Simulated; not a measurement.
# C₂H₂F₂N₂ with the probe H: a probe moved round a molecule

Aim: map the energy of C₂H₂F₂N₂ (SMILES FC1(F)N=CN1) with the probe H over two coordinates, and find its wells, ridges and stiffness.

Computed with an electronic-structure code. Level: UKS PBE-D4/def2-SVP.

## Step 1: The starting structure

SMILES `FC1(F)N=CN1`, 8 atoms, charge 0, spin multiplicity 1.

Atoms are counted from 1 here; the program's logs count them from 0.

Bond lengths: F1–C2 1.350 Å, C2–F3 1.337 Å, C2–N4 1.477 Å, C2–N6 1.490 Å, N4–C5 1.304 Å, C5–N6 1.407 Å, C5–H7 1.104 Å, N6–H8 1.030 Å. Angles: F1–C2–F3 108.1°, F1–C2–N4 114.0°, F1–C2–N6 113.3°, F3–C2–N4 115.4°, F3–C2–N6 114.5°, N4–C2–N6 91.0°, C2–N4–C5 84.9°, N4–C5–N6 102.6°, N4–C5–H7 129.7°, N6–C5–H7 127.6°, C2–N6–C5 80.9°, C2–N6–H8 119.9°, C5–N6–H8 121.7°.

Coordinates:

```xyz
8
C2H2F2N2
F     0.68457   -0.79764    1.52623
C     0.47634   -0.67105    0.19874
F     0.75896   -1.84267   -0.38054
N     1.13265    0.50671   -0.40340
C    -0.07967    0.96888   -0.53449
N    -0.86938   -0.12544   -0.13662
H    -0.42574    1.94217   -0.92479
H    -1.58552   -0.03796    0.59916
```

This geometry comes from a loose relaxation at PBE in a small basis, which is not shown.

## Step 2: The minimum at this level

input.yaml reads:

```yaml
crystal:
  periodic: [false, false, false]
  atoms:
    - { symbol: F, position_ang: [0.684566, -0.797642, 1.526227] }
    - { symbol: C, position_ang: [0.476339, -0.671053, 0.198741] }
    - { symbol: F, position_ang: [0.758956, -1.842666, -0.380535] }
    - { symbol: "N", position_ang: [1.13265, 0.506706, -0.403395] }
    - { symbol: C, position_ang: [-0.079673, 0.968883, -0.534489] }
    - { symbol: "N", position_ang: [-0.869377, -0.125444, -0.13662] }
    - { symbol: H, position_ang: [-0.425745, 1.942171, -0.924787] }
    - { symbol: H, position_ang: [-1.585517, -0.037956, 0.599157] }
basis:
  gaussian: { orbitals: def2-SVP }
hamiltonian:
  xc: pbe
  dispersion: d4
output:
  forces: true
relax:
  f_tol: 0.003
  max_steps: 120
```

Run with:

```bash
$ dft run input.yaml --threads 1 --pin off --max-ram 2560MiB --backend cpu --events-out ev --progress --plain --runs-dir out
```

Standard output, shortened:

```text
Warning: RAYON_NUM_THREADS=1 ignored (pool sized by the plan → 1); use --threads N
[...]
Functional definition: PBE
[...]
1072 factors; their error is unknown
[...]
mean field -10499.86202853 eV, -385.8628124864 hartree, gradient 5.6e-5 eV, S^2 0.000000; 0 other end points of the search recorded, 0 dependent functions left out
[...]
reference -10499.86205094 eV, -385.8628133099 hartree; 23, 23 occupied and 71, 71 virtual orbitals, 1072 factors
relax step   1: F+E_penalty+E_count = -10500.00959152 eV  Δ(F+E_penalty+E_count) = +0.000e0 eV  max|allowed force component| = 2.556e-2 eV/Å  Δτ_max = 0.0000 Å  (28 SCF iters, accepted)
[...]
relax step   4: F+E_penalty+E_count = -10500.00963036 eV  Δ(F+E_penalty+E_count) = -1.920e-6 eV  max|allowed force component| = 6.527e-3 eV/Å  Δτ_max = 0.0010 Å  (33 SCF iters, accepted)
[...]
relax step   5: F+E_penalty+E_count = -10500.00963178 eV  Δ(F+E_penalty+E_count) = -1.427e-6 eV  max|allowed force component| = 1.493e-3 eV/Å  Δτ_max = 0.0003 Å  (33 SCF iters, accepted)
1072 factors; their error is unknown
[...]
mean field -10499.86207589 eV, -385.8628142268 hartree, gradient 1.9e-5 eV, S^2 0.000000; 1 other end points of the search recorded, 0 dependent functions left out
[...]
reference -10499.86209829 eV, -385.8628150501 hartree; 23, 23 occupied and 71, 71 virtual orbitals, 1072 factors
Total energy: -10500.00965419 eV, -385.8682376293 hartree
Atom 0 at     0.685885    -0.797504     1.525980 Å, force    -0.000268    -0.000542     0.000411 eV/Å
Atom 1 at     0.476392    -0.670905     0.198840 Å, force     0.000784     0.000402     0.001196 eV/Å
Atom 2 at     0.758216    -1.843194    -0.380114 Å, force    -0.000692     0.000600    -0.000032 eV/Å
Atom 3 at     1.133364     0.506550    -0.403710 Å, force    -0.000696     0.000615    -0.001493 eV/Å
Atom 4 at    -0.079075     0.968807    -0.534192 Å, force     0.000110    -0.000706     0.000467 eV/Å
Atom 5 at    -0.868558    -0.124938    -0.135649 Å, force     0.000095    -0.000813    -0.000178 eV/Å
Atom 6 at    -0.427041     1.941720    -0.923909 Å, force     0.000548     0.000634    -0.000048 eV/Å
Atom 7 at    -1.586984    -0.037537     0.597053 Å, force     0.000119    -0.000189    -0.000322 eV/Å
Dipole moment:    -0.614503     0.302429     0.127407 e Å
```

Wall time 18 s (1 thread of Arm Neoverse V1, shared host); peak memory 0.17 GiB.

Step by step:

```csv
step,energy from step 1 (eV),largest force component (eV/Å)
1,0.0000,0.0256
2,0.0000,0.0103
3,0.0000,0.0039
4,0.0000,0.0065
5,0.0000,0.0015
```

Bonds that changed most:

```csv
bond,before (Å),after (Å),change (Å)
C2–N6,1.490,1.490,-0.001
N6–H8,1.030,1.030,-0.001
C5–N6,1.407,1.407,-0.000
C2–F3,1.337,1.337,+0.000
C2–N4,1.477,1.477,+0.000
F1–C2,1.350,1.350,-0.000
N4–C5,1.304,1.304,+0.000
C5–H7,1.104,1.104,+0.000
```

## Step 3: Reference: H radical by itself

input.yaml reads:

```yaml
crystal:
  periodic: [false, false, false]
  atoms:
    - { symbol: H, position_ang: [0.0, 0.0, 0.0] }
magnetization:
  spin_polarized: true
  initial_magnetization: 1
basis:
  gaussian: { orbitals: def2-SVP }
hamiltonian:
  xc: pbe
```

Run with:

```bash
$ dft run input.yaml --threads 1 --pin off --max-ram 2560MiB --backend cpu --events-out ev --progress --plain --runs-dir out
```

Standard output:

```text
Warning: RAYON_NUM_THREADS=1 ignored (pool sized by the plan → 1); use --threads N
Engine: dft, aarch64-unknown-linux-gnu
Functional definition: PBE
  parameter kappa = 0.804
  parameter beta = 0.06672455060314922
  exchange = pbe_x(kappa = kappa, mu = beta*pi^2/3)
  correlation = pbe_c(beta = beta)
46 factors; their error is unknown
mean field evaluation 1: about -13.5666 eV, gradient 4.0e-1 eV
mean field evaluation 2: about -13.5686 eV, gradient 4.7e-2 eV
mean field evaluation 4: about -13.5684 eV, gradient 7.8e-5 eV
mean field -13.56837465 eV, -0.4986285714 hartree, gradient 7.3e-5 eV, S^2 0.750000; 0 other end points of the search recorded, 0 dependent functions left out
reference -13.56839860 eV, -0.4986294516 hartree; 1, 0 occupied and 4, 5 virtual orbitals, 46 factors
Total energy: -13.56839860 eV, -0.4986294516 hartree
```

Wall time 0.07 s (1 thread of Arm Neoverse V1, shared host); peak memory 0.057 GiB.

## Step 4: Plan of the scan

The probe is moved over the molecule's main plane (x and y are the axes of that plane, centred on the molecule).

First coordinate, x of the probe's H atom: 13 values from −4.92 Å. Second coordinate, y of the probe's H atom: 11 values from −4.10 Å.

Nothing else is relaxed (molecule and probe rigid). Energies count from molecule and probe far apart, each relaxed in its own basis (no counterpoise correction). Points are written as (first, second).

The probe H moves over a plane: the molecule's main plane. The molecule is turned into the frame of its main axes, as the inputs below show.

Below, 2 of the grid's runs; all are launched alike.

## Step 5: The run at (3.28 Å, −2.46 Å)

input.yaml reads:

```yaml
crystal:
  periodic: [false, false, false]
  atoms:
    - { symbol: F, position_ang: [-1.10952, 1.137938, -0.020476] }
    - { symbol: C, position_ang: [-0.396965, -0.007813, 0.006625] }
    - { symbol: F, position_ang: [-1.256983, -1.031158, 0.051436] }
    - { symbol: "N", position_ang: [0.666801, -0.02994, 1.030828] }
    - { symbol: C, position_ang: [1.482681, 0.029539, 0.015192] }
    - { symbol: "N", position_ang: [0.613984, -0.098566, -1.083605] }
    - { symbol: H, position_ang: [2.585059, 0.09213, -0.003854] }
    - { symbol: H, position_ang: [0.606687, 0.586388, -1.852638] }
    - { symbol: H, position_ang: [3.28, -2.46, 0.0] }
magnetization:
  spin_polarized: true
  initial_magnetization: 1
basis:
  gaussian: { orbitals: def2-SVP }
hamiltonian:
  xc: pbe
  dispersion: d4
output:
  forces: true
```

Run with:

```bash
$ dft run input.yaml --threads 1 --pin off --max-ram 2560MiB --backend cpu --events-out ev --progress --plain --runs-dir out
```

Standard output, shortened:

```text
Warning: RAYON_NUM_THREADS=1 ignored (pool sized by the plan → 1); use --threads N
[...]
Functional definition: PBE
[...]
1130 factors; their error is unknown
[...]
mean field -10513.42713125 eV, -386.3613208164 hartree, gradient 2.3e-5 eV, S^2 0.750035; 0 other end points of the search recorded, 0 dependent functions left out
[...]
reference -10513.42716303 eV, -386.3613219845 hartree; 24, 23 occupied and 75, 76 virtual orbitals, 1130 factors
Total energy: -10513.58735827 eV, -386.3672090509 hartree
Atom 0 at    -1.109520     1.137938    -0.020476 Å, force    -0.002885     0.001603    -0.000240 eV/Å
Atom 1 at    -0.396965    -0.007813     0.006625 Å, force     0.009920     0.000070     0.002354 eV/Å
Atom 2 at    -1.256983    -1.031158     0.051436 Å, force    -0.003086    -0.002280    -0.001015 eV/Å
Atom 3 at     0.666801    -0.029940     1.030828 Å, force    -0.008563    -0.001314     0.002257 eV/Å
Atom 4 at     1.482681     0.029539     0.015192 Å, force     0.006278     0.022539    -0.003104 eV/Å
Atom 5 at     0.613984    -0.098566    -1.083605 Å, force    -0.004829    -0.003653    -0.001589 eV/Å
Atom 6 at     2.585059     0.092130    -0.003854 Å, force    -0.010625     0.013235    -0.000121 eV/Å
Atom 7 at     0.606687     0.586388    -1.852638 Å, force     0.000419    -0.000225     0.001972 eV/Å
Atom 8 at     3.280000    -2.460000     0.000000 Å, force     0.013371    -0.029975    -0.000514 eV/Å
Dipole moment:     0.398635     0.224506    -0.524639 e Å
```

Run time: 5.5 s. Hardware: 1 thread of Arm Neoverse V1, shared host; peak memory 0.15 GiB.

That is −0.21 kcal/mol from the zero.

## Step 6: Grid point (0.82 Å, 3.28 Å)

input.yaml: that of step 5 with these lines changed.

```diff
@@ -11,3 +11,3 @@
     - { symbol: H, position_ang: [0.606687, 0.586388, -1.852638] }
-    - { symbol: H, position_ang: [3.28, -2.46, 0.0] }
+    - { symbol: H, position_ang: [0.82, 3.28, 0.0] }
 magnetization:
```

Run with:

```bash
$ dft run input.yaml --threads 1 --pin off --max-ram 2560MiB --backend cpu --events-out ev --progress --plain --runs-dir out
```

Standard output, shortened:

```text
Warning: RAYON_NUM_THREADS=1 ignored (pool sized by the plan → 1); use --threads N
[...]
Functional definition: PBE
[...]
1130 factors; their error is unknown
[...]
mean field -10513.43563686 eV, -386.3616333921 hartree, gradient 1.7e-5 eV, S^2 0.750022; 0 other end points of the search recorded, 0 dependent functions left out
[...]
reference -10513.43566871 eV, -386.3616345625 hartree; 24, 23 occupied and 75, 76 virtual orbitals, 1130 factors
Total energy: -10513.59984985 eV, -386.3676681079 hartree
Atom 0 at    -1.109520     1.137938    -0.020476 Å, force    -0.025907     0.002381    -0.000297 eV/Å
Atom 1 at    -0.396965    -0.007813     0.006625 Å, force     0.021045    -0.017298    -0.002021 eV/Å
Atom 2 at    -1.256983    -1.031158     0.051436 Å, force    -0.001430     0.004134     0.000959 eV/Å
Atom 3 at     0.666801    -0.029940     1.030828 Å, force    -0.004651    -0.002590     0.002948 eV/Å
Atom 4 at     1.482681     0.029539     0.015192 Å, force     0.002936    -0.000898    -0.006843 eV/Å
Atom 5 at     0.613984    -0.098566    -1.083605 Å, force    -0.003398    -0.007600     0.002957 eV/Å
Atom 6 at     2.585059     0.092130    -0.003854 Å, force    -0.001670     0.001537     0.000948 eV/Å
Atom 7 at     0.606687     0.586388    -1.852638 Å, force     0.001625     0.005651     0.002783 eV/Å
Atom 8 at     0.820000     3.280000     0.000000 Å, force     0.011451     0.014684    -0.001433 eV/Å
Dipole moment:     0.389864     0.233986    -0.521841 e Å
```

Wall time 6.2 s (1 thread of Arm Neoverse V1, shared host); peak memory 0.15 GiB.

Energy on the map's scale: −0.5 kcal/mol.

## Step 7: The map

131 points were computed, and 12 have no value (skipped by design, atoms too close, or no result). Energies in kcal/mol, from molecule and probe far apart, each relaxed in its own basis (no counterpoise correction):

| y of the probe's H atom (Å) ↓, x of the probe's H atom (Å) → | −4.92 | −4.10 | −3.28 | −2.46 | −1.64 | −0.82 | 0.00 | 0.82 | 1.64 | 2.46 | 3.28 | 4.10 | 4.92 |
| --- | --- | --- | --- | --- | --- | --- | --- | --- | --- | --- | --- | --- | --- |
| 4.10 | −0.1 | −0.1 | −0.2 | −0.3 | −0.3 | −0.4 | −0.4 | −0.4 | −0.3 | −0.2 | −0.2 | −0.1 | −0.1 |
| 3.28 | −0.1 | −0.2 | −0.3 | 0.0 | 1.0 | 1.3 | 0.1 | −0.5 | −0.5 | −0.4 | −0.3 | −0.2 | −0.1 |
| 2.46 | −0.1 | −0.3 | −0.1 | 4.2 | 20.7 | 25.8 | 8.2 | 1.6 | 0.5 | 0.3 | −0.1 | −0.3 | −0.2 |
| 1.64 | −0.2 | −0.4 | 0.9 | 19.5 | 159.1 | – | 57.3 | 18.6 | 3.9 | 6.1 | 2.9 | 0.1 | −0.3 |
| 0.82 | −0.2 | −0.4 | 1.3 | 26.4 | – | – | 152.9 | 71.6 | – | 52.9 | 16.4 | 1.3 | −0.3 |
| 0.00 | −0.2 | −0.4 | 1.4 | 24.0 | 136.8 | – | – | – | – | – | 45.6 | 2.1 | −0.3 |
| −0.82 | −0.2 | −0.4 | 2.5 | 39.1 | – | – | 143.0 | 80.6 | 54.3 | 25.7 | 11.6 | 1.1 | −0.3 |
| −1.64 | −0.2 | −0.3 | 1.7 | 26.2 | – | 139.0 | 40.6 | 23.1 | 8.5 | 4.5 | 1.9 | 0.0 | −0.3 |
| −2.46 | −0.1 | −0.3 | 0.1 | 4.7 | 17.8 | 17.3 | 5.4 | 1.7 | 0.9 | 0.2 | −0.2 | −0.3 | −0.2 |
| −3.28 | −0.1 | −0.2 | −0.3 | 0.0 | 0.7 | 0.6 | −0.1 | −0.4 | −0.4 | −0.3 | −0.3 | −0.2 | −0.1 |
| −4.10 | −0.1 | −0.1 | −0.2 | −0.3 | −0.3 | −0.4 | −0.4 | −0.3 | −0.2 | −0.2 | −0.1 | −0.1 | −0.1 |

The largest force on an atom (eV/Å) at each point:

| y of the probe's H atom (Å) ↓, x of the probe's H atom (Å) → | −4.92 | −4.10 | −3.28 | −2.46 | −1.64 | −0.82 | 0.00 | 0.82 | 1.64 | 2.46 | 3.28 | 4.10 | 4.92 |
| --- | --- | --- | --- | --- | --- | --- | --- | --- | --- | --- | --- | --- | --- |
| 4.10 | 0.0 | 0.0 | 0.0 | 0.0 | 0.0 | 0.0 | 0.0 | 0.0 | 0.0 | 0.0 | 0.0 | 0.0 | 0.0 |
| 3.28 | 0.0 | 0.0 | 0.0 | 0.1 | 0.2 | 0.3 | 0.1 | 0.0 | 0.0 | 0.0 | 0.0 | 0.0 | 0.0 |
| 2.46 | 0.0 | 0.0 | 0.1 | 0.7 | 2.8 | 3.4 | 1.2 | 0.3 | 0.2 | 0.1 | 0.1 | 0.0 | 0.0 |
| 1.64 | 0.0 | 0.0 | 0.2 | 2.6 | 30.5 | – | 6.4 | 2.1 | 3.2 | 0.7 | 0.4 | 0.1 | 0.0 |
| 0.82 | 0.0 | 0.0 | 0.3 | 3.4 | – | – | 15.8 | 9.0 | – | 8.5 | 3.1 | 0.4 | 0.0 |
| 0.00 | 0.0 | 0.0 | 0.3 | 2.9 | 14.5 | – | – | – | – | – | 9.4 | 0.6 | 0.0 |
| −0.82 | 0.0 | 0.0 | 0.5 | 4.6 | – | – | 17.2 | 10.0 | 17.7 | 4.1 | 2.0 | 0.3 | 0.0 |
| −1.64 | 0.0 | 0.0 | 0.3 | 3.4 | – | 24.3 | 4.0 | 2.6 | 2.1 | 0.6 | 0.3 | 0.1 | 0.0 |
| −2.46 | 0.0 | 0.0 | 0.1 | 0.8 | 2.4 | 2.4 | 0.8 | 0.3 | 0.2 | 0.1 | 0.0 | 0.0 | 0.0 |
| −3.28 | 0.0 | 0.0 | 0.0 | 0.1 | 0.2 | 0.2 | 0.1 | 0.0 | 0.0 | 0.0 | 0.0 | 0.0 | 0.0 |
| −4.10 | 0.0 | 0.0 | 0.0 | 0.0 | 0.0 | 0.0 | 0.0 | 0.0 | 0.0 | 0.0 | 0.0 | 0.0 | 0.0 |

## Step 8: Results

| quantity | value |
| --- | --- |
| lowest point | (0.82 Å, 3.28 Å) [nearest 1 F at 2.88 Å], −0.5 kcal/mol |
| highest computed point (blank points may lie higher) | (−1.64 Å, 1.64 Å), 159.6 kcal/mol above the lowest |
| largest force on an atom (eV/Å) | 0.0 at (−4.92 Å, −4.10 Å) to 30.5 at (−1.64 Å, 1.64 Å); 0.0 at the lowest point |
| time for the whole task | 15 min on 1 thread, shared host |

What this shows: The lowest computed point is at (0.82 Å, 3.28 Å) [nearest 1 F at 2.88 Å], −0.5 kcal/mol from molecule and probe far apart, each relaxed in its own basis (no counterpoise correction). The grid is coarse, so the true minimum lies between grid points and may sit elsewhere than the lowest one. The highest computed point, (−1.64 Å, 1.64 Å) [nearest 1 F at 0.73 Å], lies 159.6 kcal/mol above the lowest. Between some neighbouring points the energy changes steeply; a change of electronic state there was not ruled out. Without a counterpoise correction the wells come out somewhat too deep.
